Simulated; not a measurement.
# FGe2H6N: rigid torsion scan in Python

The task is a rigid torsion scan, for FGe2H6N. SMILES: [F][GeH2][NH][GeH3].

All numbers are computed with an electronic-structure code, driven from Python. Level of theory: Hartree-Fock/def2-SVP.

## Step 1: The system

Bond lengths: F1–Ge2 1.725 Å, Ge2–N3 1.853 Å, N3–Ge4 1.885 Å, Ge2–H5 1.545 Å, Ge2–H6 1.549 Å, N3–H7 0.992 Å, Ge4–H8 1.527 Å, Ge4–H9 1.532 Å, Ge4–H10 1.624 Å. Angles (14 of 15 angles, heavy atoms first): F1–Ge2–N3 107.4°, Ge2–N3–Ge4 106.8°, F1–Ge2–H5 108.5°, F1–Ge2–H6 111.0°, N3–Ge2–H5 110.3°, N3–Ge2–H6 109.8°, Ge2–N3–H7 109.5°, Ge4–N3–H7 109.0°, N3–Ge4–H8 112.1°, N3–Ge4–H9 111.2°, N3–Ge4–H10 106.5°, H5–Ge2–H6 109.7°, H8–Ge4–H9 111.6°, H8–Ge4–H10 109.5°.

The script holds or builds the structure itself.

## Step 2: The script

The input, fge2h6n_torsion.py:

```python
"""Rigid torsion scan of FGe2H6N."""

import dft as az
from ase import Atoms


def main() -> None:
    atoms = Atoms(["F", "Ge", "N", "Ge", "H", "H", "H", "H", "H", "H"], positions=[
        (-0.4318, 1.7086, -2.4571),
        (-0.2586, 1.2144, -0.813),
        (0.1933, -0.5829, -0.8178),
        (0.4708, -1.0808, 0.9788),
        (0.8686, 2.049, -0.1652),
        (-1.5781, 1.4219, -0.0277),
        (-0.5595, -1.1125, -1.187),
        (1.5615, -0.2456, 1.645),
        (0.7565, -2.5811, 1.0993),
        (-0.9396, -0.8421, 1.7478),
    ])

    # start the scan from a relaxed geometry
    first = (
        az.Crystal.molecule_from_ase(atoms).calculation()
        .basis(gaussian="def2-SVP")
        .functional("hf")
        .relax(force_tolerance=0.02, max_steps=80)
    )
    atoms.positions = first.run().report["positions_ang"]

    start = atoms.get_dihedral(1, 2, 3, 7)
    energies = {}
    for turn in range(0, 121, 15):
        turned = atoms.copy()
        turned.set_dihedral(1, 2, 3, 7, start + turn, indices=[3, 7, 8, 9])
        model = az.Crystal.molecule_from_ase(turned).calculation().basis(gaussian="def2-SVP").functional("hf")
        energies[round((start + turn) % 360)] = model.run().report["free_energy_ev"]
    floor = min(energies.values())
    print("dihedral Ge1-N2-Ge3-H7 (deg)   E - E(min) (kJ/mol)")
    for angle, e in sorted(energies.items()):
        print(f"{angle:8d} {96.485332 * (e - floor):14.3f}  " + "#" * int(30 * (e - floor) / max(max(energies.values()) - floor, 1e-9)))


if __name__ == "__main__":
    main()
```

## Step 3: The calls as engine input

The engine receives this input (first run):

```yaml
crystal:
  periodic: [false, false, false]
  atoms:
    - { symbol: F, position_ang: [-0.4318, 1.7086, -2.4571] }
    - { symbol: Ge, position_ang: [-0.2586, 1.2144, -0.813] }
    - { symbol: "N", position_ang: [0.1933, -0.5829, -0.8178] }
    - { symbol: Ge, position_ang: [0.4708, -1.0808, 0.9788] }
    - { symbol: H, position_ang: [0.8686, 2.049, -0.1652] }
    - { symbol: H, position_ang: [-1.5781, 1.4219, -0.0277] }
    - { symbol: H, position_ang: [-0.5595, -1.1125, -1.187] }
    - { symbol: H, position_ang: [1.5615, -0.2456, 1.645] }
    - { symbol: H, position_ang: [0.7565, -2.5811, 1.0993] }
    - { symbol: H, position_ang: [-0.9396, -0.8421, 1.7478] }
basis:
  gaussian:
    orbitals: def2-SVP
hamiltonian:
  xc: hf
relax:
  f_tol: 0.02
  max_steps: 80
```

## Step 4: Running it

Run with:

```sh
$ python fge2h6n_torsion.py
```

Output:

```text
dihedral Ge1-N2-Ge3-H7 (deg)   E - E(min) (kJ/mol)
      13          0.000
      28          0.407  ###
      43          1.518  ############
      58          2.737  ######################
      73          3.509  #############################
      88          3.578  ##############################
     103          3.042  #########################
     118          2.298  ###################
     133          1.816  ###############
```

It took 82 s on 1 thread of Arm Neoverse V2, shared host; peak memory 0.39 GiB.

## Step 5: Path of the relaxation of run 0

Step by step:

```
step  E - E(step 1) (eV)  largest force component (eV/Å)
   1              0.0000                          1.6006
   2             -0.2661                          0.9421
   3             -0.3673                          0.7664
   4             -0.4473                          0.4650
   5             -0.4814                          0.4619
   6             -0.5193                          0.1165
   7             -0.5388                          0.2166
   8             -0.5495                          0.4607
   9             -0.5641                          0.3629
  10             -0.5833                          0.0406
  11             -0.5813                          0.3992
  12             -0.5874                          0.0341
  13             -0.5903                          0.0856
  14             -0.5909                          0.0942
  15             -0.5920                          0.0408
  16             -0.5922                          0.0109
```

Step 1 is the start. Step 11 was tried and not accepted.

Before: Bond lengths: F1–Ge2 1.725 Å, Ge2–N3 1.853 Å, N3–Ge4 1.885 Å, Ge2–H5 1.545 Å, Ge2–H6 1.549 Å, N3–H7 0.992 Å, Ge4–H8 1.527 Å, Ge4–H9 1.532 Å, Ge4–H10 1.624 Å. Angles (14 of 15 angles, heavy atoms first): F1–Ge2–N3 107.4°, Ge2–N3–Ge4 106.8°, F1–Ge2–H5 108.5°, F1–Ge2–H6 111.0°, N3–Ge2–H5 110.3°, N3–Ge2–H6 109.8°, Ge2–N3–H7 109.5°, Ge4–N3–H7 109.0°, N3–Ge4–H8 112.1°, N3–Ge4–H9 111.2°, N3–Ge4–H10 106.5°, H5–Ge2–H6 109.7°, H8–Ge4–H9 111.6°, H8–Ge4–H10 109.5°.

After: Bond lengths: F1–Ge2 1.735 Å, Ge2–N3 1.803 Å, N3–Ge4 1.840 Å, Ge2–H5 1.523 Å, Ge2–H6 1.525 Å, N3–H7 1.004 Å, Ge4–H8 1.532 Å, Ge4–H9 1.535 Å, Ge4–H10 1.535 Å. Angles (14 of 15 angles, heavy atoms first): F1–Ge2–N3 109.8°, Ge2–N3–Ge4 129.6°, F1–Ge2–H5 105.1°, F1–Ge2–H6 105.2°, N3–Ge2–H5 110.7°, N3–Ge2–H6 110.5°, Ge2–N3–H7 114.5°, Ge4–N3–H7 114.8°, N3–Ge4–H8 106.8°, N3–Ge4–H9 111.1°, N3–Ge4–H10 109.5°, H5–Ge2–H6 115.2°, H8–Ge4–H9 110.2°, H8–Ge4–H10 110.4°.

Run 0 is this relaxation; the runs after it count from 1.

## Step 6: The engine's runs

One row for each of the 9 runs:

```csv
run,turn (°),energy from run 1 (eV),SCF cycles,CPU time (s)
1,0,0.0000,11,2.1
2,15,0.0042,11,2.1
3,30,0.0157,11,2.1
4,45,0.0284,11,2.2
5,60,0.0364,11,2.2
6,75,0.0371,11,2.3
7,90,0.0315,11,2.2
8,105,0.0238,11,2.1
9,120,0.0188,11,2.2
```

## Step 7: What came out

| quantity | value |
| --- | --- |
| runs compared | 9 |
| range of energy | 0.037 eV |
| lowest point, turn (°) | 0 |

The lowest point lies at a turn of 0°, the highest 0.037 eV (3.6 kJ/mol) above it at 75°. The grid can miss the true lowest and highest points, and the rest of the molecule is held rigid. Run 0: The relaxation took 14 moves; the largest shift is 1.413 Å, of atom 6 (H). So large a move can change the bonding: the results belong to the relaxed structure. The scan is rigid and the energies are electronic, in a modest basis. With rigid groups the curve can differ much from the relaxed path, the start wasn't checked as a minimum of this torsion, and equivalent turns needn't return to the same energy.
